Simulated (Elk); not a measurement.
Here is an Elk 11.2.3 (patched build) calculation.

elk.in

```
tasks
  0
  33
  43
  53

xctype
  20

rgkmax
  10.0

gmaxvr
  20.0

lmaxapw
  10

lmaxo
  10

nrmtscf
  1.5

nxlo
  2

lorbcnd
  .true.

nempty
  8

epspot
  1e-06

epsengy
  1e-05

maxscl
  120

stype
  3

swidth
  0.001837466

tforce
  .true.

plot3d
  0 0 0
  1 0 0
  0 1 0
  0 0 1
  14 14 20

tshift
  .false.

sppath
  './'

avec
  5.21127180684 0.00000000000 0.00000000000
  0.00000000000 5.21127180684 0.00000000000
  0.00000000000 0.00000000000 7.36943377313

atoms
  2
  'Ru.in'
  1
  0.0000000000 0.0000000000 0.0000000000   0.000 0.000 0.000
  'Ir.in'
  1
  0.5000000000 0.5000000000 0.5000000000   0.000 0.000 0.000

ngridk
  10 10 7
```

File Ru.in:

```
 'Ru'                                       : spsymb
 'ruthenium'                                : spname
  -44.0000                                  : spzn
   184239.3393                              : spmass
  0.301511E-06    2.2700    45.0592    600    : rminsp, rmt, rmaxsp, nrmt
  15                                        : nstsp
   1   0   1   2.00000  T                   : nsp, lsp, ksp, occsp, spcore
   2   0   1   2.00000  T
   2   1   1   2.00000  T
   2   1   2   4.00000  T
   3   0   1   2.00000  T
   3   1   1   2.00000  T
   3   1   2   4.00000  T
   3   2   2   4.00000  T
   3   2   3   6.00000  T
   4   0   1   2.00000  F
   4   1   1   2.00000  F
   4   1   2   4.00000  F
   4   2   2   4.00000  F
   4   2   3   3.00000  F
   5   0   1   1.00000  F
   1                                        : apword
    0.1500   0  F                           : apwe0, apwdm, apwve
   0                                        : nlx
   6                                        : nlorb
   0   2                                    : lorbl, lorbord
    0.1500   0  F                           : lorbe0, lorbdm, lorbve
    0.1500   1  F
   1   2                                    : lorbl, lorbord
    0.1500   0  F                           : lorbe0, lorbdm, lorbve
    0.1500   1  F
   2   2                                    : lorbl, lorbord
    0.1500   0  F                           : lorbe0, lorbdm, lorbve
    0.1500   1  F
   0   2                                    : lorbl, lorbord
    0.1500   0  F                           : lorbe0, lorbdm, lorbve
   -2.8048   0  T
   1   2                                    : lorbl, lorbord
    0.1500   0  F                           : lorbe0, lorbdm, lorbve
   -1.6670   0  T
   2   2                                    : lorbl, lorbord
    0.1500   0  F                           : lorbe0, lorbdm, lorbve
   -0.1922   0  T
```

Contents of Ir.in:

```
 'Ir'                                       : spsymb
 'iridium'                                  : spname
  -77.0000                                  : spzn
   350390.1562                              : spmass
  0.227921E-06    2.4400    45.0507    700    : rminsp, rmt, rmaxsp, nrmt
  22                                        : nstsp
   1   0   1   2.00000  T                   : nsp, lsp, ksp, occsp, spcore
   2   0   1   2.00000  T
   2   1   1   2.00000  T
   2   1   2   4.00000  T
   3   0   1   2.00000  T
   3   1   1   2.00000  T
   3   1   2   4.00000  T
   3   2   2   4.00000  T
   3   2   3   6.00000  T
   4   0   1   2.00000  T
   4   1   1   2.00000  T
   4   1   2   4.00000  T
   4   2   2   4.00000  T
   4   2   3   6.00000  T
   4   3   3   6.00000  F
   4   3   4   8.00000  F
   5   0   1   2.00000  T
   5   1   1   2.00000  F
   5   1   2   4.00000  F
   5   2   2   4.00000  F
   5   2   3   3.00000  F
   6   0   1   2.00000  F
   1                                        : apword
    0.1500   0  F                           : apwe0, apwdm, apwve
   0                                        : nlx
   7                                        : nlorb
   0   2                                    : lorbl, lorbord
    0.1500   0  F                           : lorbe0, lorbdm, lorbve
    0.1500   1  F
   1   2                                    : lorbl, lorbord
    0.1500   0  F                           : lorbe0, lorbdm, lorbve
    0.1500   1  F
   2   2                                    : lorbl, lorbord
    0.1500   0  F                           : lorbe0, lorbdm, lorbve
    0.1500   1  F
   3   2                                    : lorbl, lorbord
    0.1500   0  F                           : lorbe0, lorbdm, lorbve
    0.1500   1  F
   3   2                                    : lorbl, lorbord
    0.1500   0  F                           : lorbe0, lorbdm, lorbve
   -2.2294   0  T
   1   2                                    : lorbl, lorbord
    0.1500   0  F                           : lorbe0, lorbdm, lorbve
   -1.8716   0  T
   2   2                                    : lorbl, lorbord
    0.1500   0  F                           : lorbe0, lorbdm, lorbve
   -0.2478   0  T
```

Potentials or basis: APW+lo converged.

Launch:

```console
$ OMP_NUM_THREADS=2 elk
```

Problem. Predict the band gap on the k mesh.

Solution. None (metal or under the smearing width).

Problem. Estimate the density of states at the Fermi level.

Solution. 1.88 states/eV per cell.

Caveat: some core charge leaks from the spheres. Spin-orbit coupling is left out, which matters for the levels of Ir.

The PBE single point behind this (2 atoms in its input) took 3.8 min (wall time) on 2 threads of Arm Neoverse V1. The host was shared with other jobs, which can slow a run.
